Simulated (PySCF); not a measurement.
**SiH4O3 (SMILES O[SiH](O)O): levels of theory compared**

We compute a comparison of 6 runs (HF/def2-SVP, HF/pcseg-1, HF/def2-SVPD, B3LYP/6-31G*, TPSS/cc-pVTZ, MP2/cc-pVTZ) of SiH4O3. Input form: a Python script.

The calculation is run with PySCF 2.14.0.

## (1) The system as given

The species is SiH4O3 (8 atoms), meant as a singlet with charge 0. SMILES: `O[SiH](O)O`. The coordinates come from a PBE0-D4/def2-TZVP relaxation. This is one conformer, not always the lowest.

Bond lengths: O1–Si2 1.630 Å, Si2–O3 1.641 Å, Si2–O4 1.633 Å, O1–H5 0.959 Å, Si2–H6 1.476 Å, O3–H7 0.958 Å, O4–H8 0.958 Å. Angles: O1–Si2–O3 114.4°, O1–Si2–O4 109.0°, O3–Si2–O4 105.0°, O1–Si2–H6 104.5°, O3–Si2–H6 110.6°, O4–Si2–H6 113.5°, Si2–O1–H5 117.6°, Si2–O3–H7 117.9°, Si2–O4–H8 116.6°.

## (2) Energy and forces at HF/def2-SVP (run 1)

Input file geometry.xyz:

```xyz
8

O      0.057900     1.618800    -0.225000
Si    -0.171600     0.082600     0.269200
O      1.169300    -0.861100     0.196500
O     -1.250800    -0.639700    -0.721300
H      0.176800     1.769800    -1.164500
H     -0.642800     0.209400     1.662000
H      1.894900    -0.655000     0.786800
H     -1.141700    -1.581700    -0.859700
```

Input file run.py:

```python
import pyscf.grad
from pyscf import gto, scf

mol = gto.M(
    atom='geometry.xyz',
    max_memory=1860,
    verbose=4,
    spin=0,
    basis='def2-svp',
)

hf = scf.RHF(mol)
hf.conv_tol = 1e-10
hf.kernel()
if not hf.converged:
    hf = hf.newton().run(hf.mo_coeff, hf.mo_occ)

etot = hf.e_tot
print('Final energy', etot)
grad = hf.Gradients().kernel()
dip = hf.dip_moment()
pop, q = hf.mulliken_pop()
```

The run is started by

```console
$ OMP_NUM_THREADS=1 python run.py
```

What it wrote:

```text
PySCF version 2.14.0

[... 62 lines left out ...]
converged SCF energy = -515.725298889343
Final energy -515.7252988893425
[... 11 lines left out ...]
Dipole moment(X, Y, Z, Debye):  1.52388, -0.96925, -0.14092
[... 89 lines left out ...]
charge of    7H =      0.22185
```

It took 9 s on 1 thread of Intel Xeon at 2.50GHz (Skylake/Cascade Lake), shared host; peak memory 0.16 GiB.

## (3) Energy and forces at HF/pcseg-1 (run 2)

Input file input.xyz:

```xyz
8

O      0.057900     1.618800    -0.225000
Si    -0.171600     0.082600     0.269200
O      1.169300    -0.861100     0.196500
O     -1.250800    -0.639700    -0.721300
H      0.176800     1.769800    -1.164500
H     -0.642800     0.209400     1.662000
H      1.894900    -0.655000     0.786800
H     -1.141700    -1.581700    -0.859700
```

Input file calc.py:

```python
# O[SiH](O)O
from pyscf import gto

mol = gto.Mole()
mol.atom = 'input.xyz'
mol.verbose = 3
mol.max_memory = 1860
mol.basis = 'pcseg-1'
mol.build()

myscf = mol.RHF()
myscf.conv_tol = 1e-10
myscf.kernel()
if not myscf.converged:
    myscf = myscf.newton().run(myscf.mo_coeff, myscf.mo_occ)

e_final = myscf.e_tot
print(f'total energy: {e_final:.8f} hartree')
grad = myscf.nuc_grad_method().kernel()
dip = myscf.dip_moment()
pop, q = myscf.mulliken_pop()
```

The run is started by

```console
$ OMP_NUM_THREADS=1 python calc.py
```

What it wrote:

```text
converged SCF energy = -515.911419189904
total energy: -515.91141919 hartree
[... 8 lines left out ...]
Dipole moment(X, Y, Z, Debye):  1.49684, -0.98088,  0.03641
[... 89 lines left out ...]
charge of    7H =      0.27386
```

Wall time 10 s (1 thread of Intel Xeon at 2.50GHz (Skylake/Cascade Lake), shared host); peak memory 0.16 GiB.

Runs 3 to 5 aren't shown in full; the table further down has their settings and results.

## (4) Energy and forces at MP2/cc-pVTZ (run 6)

Input file run.py:

```python
# O[SiH](O)O
from pyscf import gto, mp

mol = gto.M(
    atom='''
O    0.057900   1.618800  -0.225000
Si  -0.171600   0.082600   0.269200
O    1.169300  -0.861100   0.196500
O   -1.250800  -0.639700  -0.721300
H    0.176800   1.769800  -1.164500
H   -0.642800   0.209400   1.662000
H    1.894900  -0.655000   0.786800
H   -1.141700  -1.581700  -0.859700
''',
    basis='cc-pvtz',
    max_memory=1860,
    charge=0,
    verbose=3,
)

hf = mol.RHF()
hf.conv_tol = 1e-10
hf.kernel()
if not hf.converged:
    hf = hf.newton().run(hf.mo_coeff, hf.mo_occ)

pt = mp.MP2(hf, frozen=8).run()
etot = pt.e_tot
print('Final energy', etot)
grad = pt.nuc_grad_method().kernel()
hf.analyze()
```

The run is started by

```console
$ OMP_NUM_THREADS=1 python run.py
```

What it wrote:

```text
converged SCF energy = -516.12351359917
[... 23 lines left out ...]
MO #12  energy= -0.77856777919569  occ= 2
[... 20 lines left out ...]
MO #33  energy= 0.477973451191804  occ= 0
[... 20 lines left out ...]
MO #54  energy= 1.06540439382626   occ= 0
[... 20 lines left out ...]
MO #75  energy= 1.7899745887917    occ= 0
[... 20 lines left out ...]
MO #96  energy= 2.99960770179518   occ= 0
[... 20 lines left out ...]
MO #117 energy= 4.1170655416191    occ= 0
[... 20 lines left out ...]
MO #138 energy= 5.30890752757128   occ= 0
[... 20 lines left out ...]
MO #159 energy= 7.0353881601706    occ= 0
[... 20 lines left out ...]
MO #180 energy= 11.9827746505766   occ= 0
[... 9 lines left out ...]
Dipole moment(X, Y, Z, Debye):  1.39237, -0.90102, -0.14171
```

Wall time 4.6 min (1 thread of Intel Xeon at 2.50GHz (Skylake/Cascade Lake), shared host); peak memory 2.3 GiB.

## (5) The series

```
run                               level  Cartesian functions  integration grid  energy (Eh)  dipole moment (D) of the reference  HOMO energy (eV)  LUMO energy (eV)  wall time
  1                         HF/def2-SVP                   no                 –  -515.725299                                1.81            -12.91              4.59        9 s
  2                          HF/pcseg-1                   no                 –  -515.911419                                1.79            -13.12              4.00       10 s
  3                        HF/def2-SVPD                   no                 –  -515.753114                                1.66            -13.09              1.97       31 s
  4  B3LYP/6-31G* (Cartesian functions)                  yes                 5  -517.690551                                1.77             -8.47              1.22       40 s
  5                        TPSS/cc-pVTZ                   no                 5  -517.864379                                1.58             -7.45              0.26    4.1 min
  6                         MP2/cc-pVTZ                   no                 –  -516.968562                                1.66            -12.97              3.74    4.6 min
```

## (6) What came out

| quantity | value |
| --- | --- |
| run 6: total energy | -516.96856 Eh |
| run 6: dipole moment (Hartree–Fock density) | 1.66 D |
| run 6: HOMO energy (Hartree–Fock orbitals) | -12.97 eV |
| run 6: LUMO energy (Hartree–Fock orbitals) | 3.74 eV |
| run 6: HOMO–LUMO gap (Hartree–Fock orbitals) | 16.71 eV |
| run 6: correlation energy (8 core orbitals frozen) | -845.0 mEh |
| run 6: largest force on an atom | 0.446 eV/Å |

Over runs 1, 2, 3, 4, 5 the dipole moment (its size) runs from 1.58 D (TPSS/cc-pVTZ) to 1.81 D (HF/def2-SVP). The two ends differ in method and basis. Over runs 1, 2, 3, 4, 5 the HOMO–LUMO gap runs from 7.70 eV (TPSS/cc-pVTZ) to 17.50 eV (HF/def2-SVP). Totals of different functionals can't be ranked against each other. All runs together took 10 min, the longest 4.6 min.
